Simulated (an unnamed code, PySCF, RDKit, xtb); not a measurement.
# Solving GaAlSiH4F+, step by step, part 2 of 2

Task: start from the formula GaAlSiH4F+ (charge +1), draw up candidate structures, narrow them down in stages, and characterise the one that lies lowest at 600 K.

xtb, the unnamed code and PySCF; isolated molecules.

## Step 12: c076b at CCSD(T)/def2-SVP

Contents of input.yaml:

```yaml
basis:
  gaussian:
    orbitals: def2-SVP
crystal:
  periodic: [false, false, false]
  atoms:
    - {symbol: Al, position_ang: [0.216744, -0.101906, 1.604909]}
    - {symbol: F, position_ang: [1.835251, -0.375981, 2.140060]}
    - {symbol: Ga, position_ang: [3.630577, 0.722923, 1.362184]}
    - {symbol: Si, position_ang: [1.116325, 1.674396, 0.016263]}
    - {symbol: H, position_ang: [-0.093309, 2.206114, -0.703127]}
    - {symbol: H, position_ang: [0.364505, 1.660403, 1.457118]}
    - {symbol: H, position_ang: [0.622416, 0.130922, -0.107002]}
    - {symbol: H, position_ang: [-1.041522, -0.849226, 2.128041]}
total_charge: 1
correlation:
  method: ccsd_t
  frozen_orbitals: {H: 0, Ga: 9, Si: 5, Al: 5, F: 1}
```

The run is started by

```sh
$ dft run input.yaml --threads 2 --pin off --max-ram 4350MiB --events-out events.jsonl --progress --plain --runs-dir runs
```

What it wrote (excerpt; [...] marks lines left out):

```text
Warning: RAYON_NUM_THREADS=2 ignored (pool sized by the plan → 2); use --threads N
Functional definition: HF
  name "HF"
[...]
978 factors; integrals over basis functions are off by at most 1.2e-3 eV
[...]
mean field -69530.36076631 eV, -2555.1936287907 hartree, gradient 8.5e-7 eV, S^2 0.000000; 0 other end points of the search recorded, 0 dependent functions left out
20 core orbitals not correlated: weight in the atoms' cores, before any rotation towards them, 1.000 or more for the frozen orbitals, at most 0.000 for the correlated occupied ones
reference -69530.36076631 eV, -2555.1936287907 hartree; 15, 15 occupied and 67, 67 virtual orbitals, 978 factors
second order -14.65339795 eV of doubles, -0.00000000 eV of singles
cycle   1  -14.95822648 eV  change   -3.0e-1 eV  update   1.2e-1
[...]
cycle  10  -15.64251858 eV  change   -2.8e-6 eV  update   9.2e-6
perturbative correction -0.41241798 eV, -0.0151560812 hartree
Total energy: -69546.41570287 eV, -2555.7836368268 hartree
```

Wall time 6.9 s (2 threads of Arm Neoverse V2, shared host).

## Step 13: Free energies and the winner

Energies in kcal/mol from c153b; G adds the thermal terms to the CCSD(T)/def2-SVP + MP2/def2-TZVPP - MP2/def2-SVP energy.

```csv
label,SMILES,spin,"r2SCAN-D4/def2-SVP, relaxed",HF/def2-SVP,MP2/def2-SVP,CCSD(T)/def2-SVP + MP2/def2-TZVPP - MP2/def2-SVP,G,share at equilibrium,T1
c153b,[SiH3][AlH][F][Ga] ‡,singlet,0.0,0.0,0.0,0.0,0.0,100.0 %,0.012
c076b,[Ga][F][AlH]1[H][SiH][H]1 ‡,singlet,14.1,28.7,19.7,14.6,21.6,< 0.1 %,0.013
c014ar,[F]1[SiH2][AlH][GaH]1 ‡,singlet,34.1,42.2,38.1,35.8,42.4,< 0.1 %,0.013
```

‡ marks the bonded skeleton alone, with all bonds drawn single: no Lewis structure was assigned that passes a check against the bond lengths.

Lowest found: c153b, `[SiH3][AlH][F][Ga]` ‡, a singlet of point group C1. Bond lengths: Al1–F2 1.797 Å, F2–Ga3 2.051 Å, Al1–Si4 2.441 Å, Al1–H5 1.572 Å, Si4–H6 1.492 Å, Si4–H7 1.492 Å, Si4–H8 1.492 Å. Angles: Al1–F2–Ga3 174.2°, F2–Al1–Si4 113.1°, F2–Al1–H5 105.7°, Si4–Al1–H5 141.2°, Al1–Si4–H6 108.1°, Al1–Si4–H7 108.5°, Al1–Si4–H8 108.0°, H6–Si4–H7 110.8°, H6–Si4–H8 110.6°, H7–Si4–H8 110.7°.

```xyz
8

Al    0.1014   -0.2804    2.3956
F    -0.8667    1.1280    2.9502
Ga   -2.0295    2.6186    3.7454
Si    1.3015    0.1423    0.3130
H    -0.1306   -1.4045    3.4701
H     0.8533   -0.8647   -0.6923
H     0.9829    1.5260   -0.1459
H     2.7617   -0.0008    0.5838
```

‡ marks the bonded skeleton alone, with all bonds drawn single: no Lewis structure was assigned that passes a check against the bond lengths.

## Step 14: Density, orbitals and dipole (PBE0/def2-TZVPD)

Contents of input.yaml:

```yaml
crystal:
  periodic: [false, false, false]
  atoms:
    - {symbol: Al, position_ang: [0.101396, -0.280429, 2.395609]}
    - {symbol: F, position_ang: [-0.866716, 1.128026, 2.950158]}
    - {symbol: Ga, position_ang: [-2.029486, 2.618615, 3.745415]}
    - {symbol: Si, position_ang: [1.301548, 0.142308, 0.312984]}
    - {symbol: H, position_ang: [-0.130645, -1.404492, 3.470055]}
    - {symbol: H, position_ang: [0.853322, -0.864657, -0.692264]}
    - {symbol: H, position_ang: [0.982873, 1.525982, -0.145949]}
    - {symbol: H, position_ang: [2.761694, -0.000783, 0.583815]}
basis:
  gaussian:
    orbitals: def2-TZVPD
total_charge: 1
hamiltonian:
  xc: {name: PBE0}
output:
  forces: true
  orbitals: {seedname: orbitals}
```

The run is started by

```sh
$ dft run input.yaml --threads 2 --pin off --max-ram 4350MiB --events-out events.jsonl --progress --plain --runs-dir runs
```

What it wrote (excerpt; [...] marks lines left out):

```text
Warning: RAYON_NUM_THREADS=2 ignored (pool sized by the plan → 2); use --threads N
Functional definition: PBE0
  name "PBE0"
[...]
1415 factors; their error is unknown
[...]
mean field -69615.63111404 eV, -2558.3272562712 hartree, gradient 4.4e-5 eV, S^2 0.000000; 0 other end points of the search recorded, 0 dependent functions left out
[...]
reference -69615.63115367 eV, -2558.3272577276 hartree; 35, 35 occupied and 181, 181 virtual orbitals, 1415 factors
[...]
Atom 3 at     1.301548     0.142308     0.312984 Å, force     0.092072     0.029782    -0.156799 eV/Å
Atom 4 at    -0.130645    -1.404492     3.470055 Å, force     0.003593     0.020037    -0.018404 eV/Å
Atom 5 at     0.853322    -0.864657    -0.692264 Å, force     0.029131     0.088947     0.103823 eV/Å
Atom 6 at     0.982873     1.525982    -0.145949 Å, force     0.025776    -0.122233     0.043733 eV/Å
Atom 7 at     2.761694    -0.000783     0.583815 Å, force    -0.139531     0.012814    -0.008417 eV/Å
Dipole moment:    -0.346318     0.257332     0.356562 e Å
```

It took 9.6 s on 2 threads of Arm Neoverse V2, shared host; peak memory 0.65 GiB.

## Step 15: Frequencies after a tight-binding relaxation (GFN2-xTB)

Contents of start.xyz:

```xyz
8
c153b
Al     0.101396    -0.280429     2.395609
F     -0.866716     1.128026     2.950158
Ga    -2.029486     2.618615     3.745415
Si     1.301548     0.142308     0.312984
H     -0.130645    -1.404492     3.470055
H      0.853322    -0.864657    -0.692264
H      0.982873     1.525982    -0.145949
H      2.761694    -0.000783     0.583815
```

The run is started by

```sh
$ xtb start.xyz --gfn 2 --ohess tight --chrg 1
```

What it wrote (excerpt; [...] marks lines left out):

```text
[...]
         ::                     SUMMARY                     ::
         :::::::::::::::::::::::::::::::::::::::::::::::::::::
         :: total energy             -10.487834937103 Eh    ::
         :: gradient norm              0.000082874488 Eh/a0 ::
         :: HOMO-LUMO gap              2.976416292986 eV    ::
         ::.................................................::
         :: SCC energy               -10.530014059362 Eh    ::
         :: -> isotropic ES            0.122527273378 Eh    ::
         :: -> anisotropic ES         -0.001704020089 Eh    ::
         :: -> anisotropic XC         -0.007179482286 Eh    ::
         :: -> dispersion             -0.004053540332 Eh    ::
         :: repulsion energy           0.042179122259 Eh    ::
         :: add. restraining           0.000000000000 Eh    ::
         :: total charge               1.000000000000 e     ::
         :::::::::::::::::::::::::::::::::::::::::::::::::::::
[...]
          | TOTAL ENERGY              -10.487834937103 Eh   |
          | TOTAL ENTHALPY            -10.447407209578 Eh   |
          | TOTAL FREE ENERGY         -10.492215330091 Eh   |
          | GRADIENT NORM               0.000082878684 Eh/α |
[...]
```

## Step 16: Electronic excitations (TD-PBE0/def2-SVPD)

An in-house driver calls PySCF's response routines at TD-PBE0/def2-SVPD; it has no typed input.

What it wrote:

```text
coarse grid: 35368 points
cycle   1  E = -2557.7182797531  dE = -5.020e-01  |g| = 6.041e-01  |ddm| = 2.852e+00
cycle   2  E = -2557.6522465214  dE =  6.603e-02  |g| = 9.283e-01  |ddm| = 1.580e+00
cycle   3  E = -2557.7804060236  dE = -1.282e-01  |g| = 1.067e-01  |ddm| = 6.617e-01
cycle   4  E = -2557.7824201450  dE = -2.014e-03  |g| = 2.581e-02  |ddm| = 1.461e-01
cycle   5  E = -2557.7824932181  dE = -7.307e-05  |g| = 4.547e-03  |ddm| = 3.248e-02
cycle   6  E = -2557.7825010968  dE = -7.879e-06  |g| = 9.629e-04  |ddm| = 1.118e-02
final grid: 70200 points
cycle   7  E = -2557.7824927136  dE = -1.685e-07  |g| = 9.880e-04  |ddm| = 4.561e-03
cycle   8  E = -2557.7824927191  dE = -5.518e-09  |g| = 1.123e-03  |ddm| = 2.262e-03
cycle   9  E = -2557.7824928715  dE = -1.524e-07  |g| = 7.735e-05  |ddm| = 1.102e-03
cycle  10  E = -2557.7824928733  dE = -1.817e-09  |g| = 1.547e-05  |ddm| = 1.232e-04
cycle  11  E = -2557.7824928734  dE = -3.956e-11  |g| = 4.823e-06  |ddm| = 1.412e-05
converged SCF energy = -2557.7824928734

Static polarisability (au): isotropic 82.220, principal 68.908 79.272 98.482

Singlet excitations
state   eV       nm        f      main configurations
  1   4.5272    273.9   0.00149   H->L 0.98
  2   4.5521    272.4   0.00241   H->L+1 1.00
  3   4.6710    265.4   0.00867   H->L+2 0.96
  4   5.5862    221.9   0.04399   H->L+3 0.95
  5   6.2435    198.6   0.00476   H-1->L 0.62, H-2->L 0.37
  6   6.2528    198.3   0.00242   H-1->L+1 0.62, H-2->L+1 0.37
  7   6.3106    196.5   0.00040   H-2->L 0.63, H-1->L 0.37
  8   6.3301    195.9   0.00001   H-2->L+1 0.63, H-1->L+1 0.37

Triplet excitations (Tamm-Dancoff, eV): 3.8812 4.4413 4.4543
```

The roots found:

```csv
excited state,energy (eV),strength
1,4.527,0.0015
2,4.552,0.0024
3,4.671,0.0087
4,5.586,0.0440
5,6.244,0.0048
6,6.253,0.0024
7,6.311,0.0004
8,6.330,0.0000
```

## Step 17: NMR shieldings (GIAO PBE0/pcSseg-1)

An in-house driver calls PySCF's response routines at GIAO PBE0/pcSseg-1; it has no typed input.

What it wrote:

```text
coarse grid: 35368 points
cycle   1  E = -2557.9347631482  dE = -5.288e-01  |g| = 1.013e+00  |ddm| = 2.437e+00
cycle   2  E = -2557.8432376828  dE =  9.153e-02  |g| = 1.306e+00  |ddm| = 1.416e+00
cycle   3  E = -2558.0309966083  dE = -1.878e-01  |g| = 1.984e-01  |ddm| = 6.904e-01
cycle   4  E = -2558.0367606229  dE = -5.764e-03  |g| = 5.651e-02  |ddm| = 1.424e-01
cycle   5  E = -2558.0370578712  dE = -2.972e-04  |g| = 6.235e-03  |ddm| = 2.686e-02
cycle   6  E = -2558.0370689225  dE = -1.105e-05  |g| = 1.162e-03  |ddm| = 1.024e-02
cycle   7  E = -2558.0370691781  dE = -2.556e-07  |g| = 1.623e-04  |ddm| = 1.566e-03
final grid: 70200 points
cycle   8  E = -2558.0370465307  dE = -8.494e-08  |g| = 1.488e-04  |ddm| = 6.055e-04
cycle   9  E = -2558.0370465307  dE =  7.367e-11  |g| = 1.715e-04  |ddm| = 1.907e-04
cycle  10  E = -2558.0370465331  dE = -2.465e-09  |g| = 1.324e-05  |ddm| = 8.830e-05
cycle  11  E = -2558.0370465331  dE = -1.774e-11  |g| = 6.291e-06  |ddm| = 1.186e-05
converged SCF energy = -2558.0370465331

GIAO shielding tensors (ppm)
atom      isotropic    diamagn.    paramagn.     s11        s22        s33       span
  0 Al     309.640     791.284    -481.643     56.903    273.043    598.974    542.071
  1 F      230.210     476.228    -246.018     91.937    213.031    385.660    293.723
  2 Ga    2415.660    2634.369    -218.710   2297.753   2314.135   2635.091    337.338
  3 Si     474.378     880.000    -405.622    463.529    476.044    483.561     20.031
  4 H       25.655      26.307      -0.651     21.911     23.314     31.741      9.830
  5 H       27.440      28.615      -1.175     24.534     24.872     32.914      8.380
  6 H       27.772      28.811      -1.038     24.269     26.341     32.708      8.439
  7 H       27.443      27.416       0.027     24.541     24.885     32.901      8.360
```

Isotropic shieldings (absolute, not shifts):

```csv
atoms,shielding (ppm)
Al1,309.6
F2,230.2
Ga3,2415.7
Si4,474.4
H5,25.66
H6,27.44
H7,27.77
H8,27.44
```

## Step 18: One electron fewer at the same geometry (PBE0/def2-TZVPD)

Contents of input.yaml:

```yaml
crystal:
  periodic: [false, false, false]
  atoms:
    - symbol: Al
      position_ang: [0.101396, -0.280429, 2.395609]
    - symbol: F
      position_ang: [-0.866716, 1.128026, 2.950158]
    - symbol: Ga
      position_ang: [-2.029486, 2.618615, 3.745415]
    - symbol: Si
      position_ang: [1.301548, 0.142308, 0.312984]
    - symbol: H
      position_ang: [-0.130645, -1.404492, 3.470055]
    - symbol: H
      position_ang: [0.853322, -0.864657, -0.692264]
    - symbol: H
      position_ang: [0.982873, 1.525982, -0.145949]
    - symbol: H
      position_ang: [2.761694, -0.000783, 0.583815]
basis:
  gaussian: {orbitals: def2-TZVPD}
total_charge: 2
magnetization: {spin_polarized: true, initial_magnetization: 1}
hamiltonian: {xc: pbe0}
```

The run is started by

```sh
$ dft run input.yaml --threads 2 --pin off --max-ram 4350MiB --events-out events.jsonl --progress --plain --runs-dir runs
```

What it wrote (excerpt; [...] marks lines left out):

```text
Warning: RAYON_NUM_THREADS=2 ignored (pool sized by the plan → 2); use --threads N
[... 2 set-up lines as earlier in the session ...]
[...]
1415 factors; their error is unknown
[...]
mean field -69601.81992016 eV, -2557.8197042579 hartree, gradient 8.6e-5 eV, S^2 0.760044; 1 other end points of the search recorded, 0 dependent functions left out
reference -69601.81995748 eV, -2557.8197056294 hartree; 35, 34 occupied and 181, 182 virtual orbitals, 1415 factors
Total energy: -69601.81995748 eV, -2557.8197056294 hartree
```

Wall time 16 s (2 threads of Arm Neoverse V2, shared host); peak memory 0.83 GiB.

Difference from the parent: 13.81 eV.

## Step 19: One electron more at the same geometry (PBE0/def2-TZVPD)

Contents of input.yaml:

```yaml
crystal:
  periodic: [false, false, false]
  atoms:
    - {symbol: Al, position_ang: [0.101396, -0.280429, 2.395609]}
    - {symbol: F, position_ang: [-0.866716, 1.128026, 2.950158]}
    - {symbol: Ga, position_ang: [-2.029486, 2.618615, 3.745415]}
    - {symbol: Si, position_ang: [1.301548, 0.142308, 0.312984]}
    - {symbol: H, position_ang: [-0.130645, -1.404492, 3.470055]}
    - {symbol: H, position_ang: [0.853322, -0.864657, -0.692264]}
    - {symbol: H, position_ang: [0.982873, 1.525982, -0.145949]}
    - {symbol: H, position_ang: [2.761694, -0.000783, 0.583815]}
basis:
  gaussian: {orbitals: def2-TZVPD}
magnetization: {spin_polarized: true, initial_magnetization: 1}
hamiltonian: {xc: pbe0}
scf: {lower_state_search: off}
```

The run is started by

```sh
$ dft run input.yaml --threads 2 --pin off --max-ram 4350MiB --events-out events.jsonl --progress --plain --runs-dir runs
```

What it wrote (excerpt; [...] marks lines left out):

```text
Warning: RAYON_NUM_THREADS=2 ignored (pool sized by the plan → 2); use --threads N
[... 2 set-up lines as earlier in the session ...]
[...]
1415 factors; their error is unknown
[...]
mean field -69620.34348006 eV, -2558.5004325286 hartree, gradient 4.7e-6 eV, S^2 0.753753; 0 other end points of the search recorded, 0 dependent functions left out
reference -69620.34352190 eV, -2558.5004340661 hartree; 36, 35 occupied and 180, 181 virtual orbitals, 1415 factors
Total energy: -69620.34352190 eV, -2558.5004340661 hartree
Checks for a lower state left out: stability, starts, cluster_reference, orbital_swaps, neighbouring_geometries, increment
```

Wall time 16 s (2 threads of Arm Neoverse V2, shared host); peak memory 0.89 GiB.

Parent less the species with the added electron: 4.71 eV.

## Step 20: The triplet at the same geometry (PBE0/def2-TZVPD)

Edit input.yaml of step 19 so:

```diff
@@ -13,4 +13,4 @@
   gaussian: {orbitals: def2-TZVPD}
-magnetization: {spin_polarized: true, initial_magnetization: 1}
-hamiltonian: {xc: pbe0}
-scf: {lower_state_search: off}
+total_charge: 1
+magnetization: {spin_polarized: true, initial_magnetization: 2}
+hamiltonian: {xc: {name: PBE0}}
```

The run is started by

```sh
$ dft run input.yaml --threads 2 --pin off --max-ram 4350MiB --events-out events.jsonl --progress --plain --runs-dir runs
```

What it wrote (excerpt; [...] marks lines left out):

```text
Warning: RAYON_NUM_THREADS=2 ignored (pool sized by the plan → 2); use --threads N
[... 2 set-up lines as earlier in the session ...]
[...]
1415 factors; their error is unknown
[...]
mean field -69611.75970765 eV, -2558.1849847107 hartree, gradient 4.8e-5 eV, S^2 2.004529; 2 other end points of the search recorded, 0 dependent functions left out
reference -69611.75974696 eV, -2558.1849861554 hartree; 36, 34 occupied and 180, 182 virtual orbitals, 1415 factors
Total energy: -69611.75974696 eV, -2558.1849861554 hartree
```

Wall time 57 s (2 threads of Arm Neoverse V2, shared host); peak memory 1.3 GiB.

It lies 3.87 eV above the singlet.

## Step 21: Results

The summary covers parts 1 to 2.

```
                                                     quantity                                                                               value
                                       lowest structure found                                                   [SiH3][AlH][F][Ga] ‡, singlet, C1
                                                next finalist                     [Ga][F][AlH]1[H][SiH][H]1 ‡, singlet, 21.6 kcal/mol higher in G
                    share at equilibrium, among the finalists                                                                             100.0 %
                                                       funnel  96 starts, 46 minima at GFN2-xTB, 9 screening runs, 5 rescued, 3 relaxed, 3 ranked
harmonic wavenumbers, lowest and highest (r2SCAN-D4/def2-SVP)                                                                    11 and 2242 cm⁻¹
                          rotational constants, same geometry                                                       0.2711, 0.02354, 0.02183 cm⁻¹
                                HOMO energy (PBE0/def2-TZVPD)                                                                           -11.76 eV
                                LUMO energy (PBE0/def2-TZVPD)                                                                            -6.47 eV
                              HOMO–LUMO gap (PBE0/def2-TZVPD)                                                                             5.30 eV
                        lowest excitation (TD-PBE0/def2-SVPD)                                                                 4.53 eV (f = 0.001)
                 strongest of the states computed, same level                                                                 5.59 eV (f = 0.044)
          lowest triplet excitation, same level, Tamm-Dancoff                                                                             3.88 eV
                                   vertical ionisation energy                                                                            13.81 eV
               vertical recombination energy (electron added)                                                                             4.71 eV
                                vertical triplet less singlet                                                                            +3.87 eV
```

What this shows: The search ends on `[SiH3][AlH][F][Ga]` ‡. The margin of 21.6 kcal/mol over the next finalist is beyond the usual error of the last level; it says nothing of structures that weren't ranked. r2SCAN-D4/def2-SVP, relaxed, HF/def2-SVP and MP2/def2-SVP already put its bonding pattern lowest among the structures in one piece. The search is not exhaustive (a finite list of starts, one conformer a finalist), so a lower isomer can't be ruled out. Patterns outside the rules of the enumeration were met only by chance.

‡ marks the bonded skeleton alone, with all bonds drawn single: no Lewis structure was assigned that passes a check against the bond lengths.
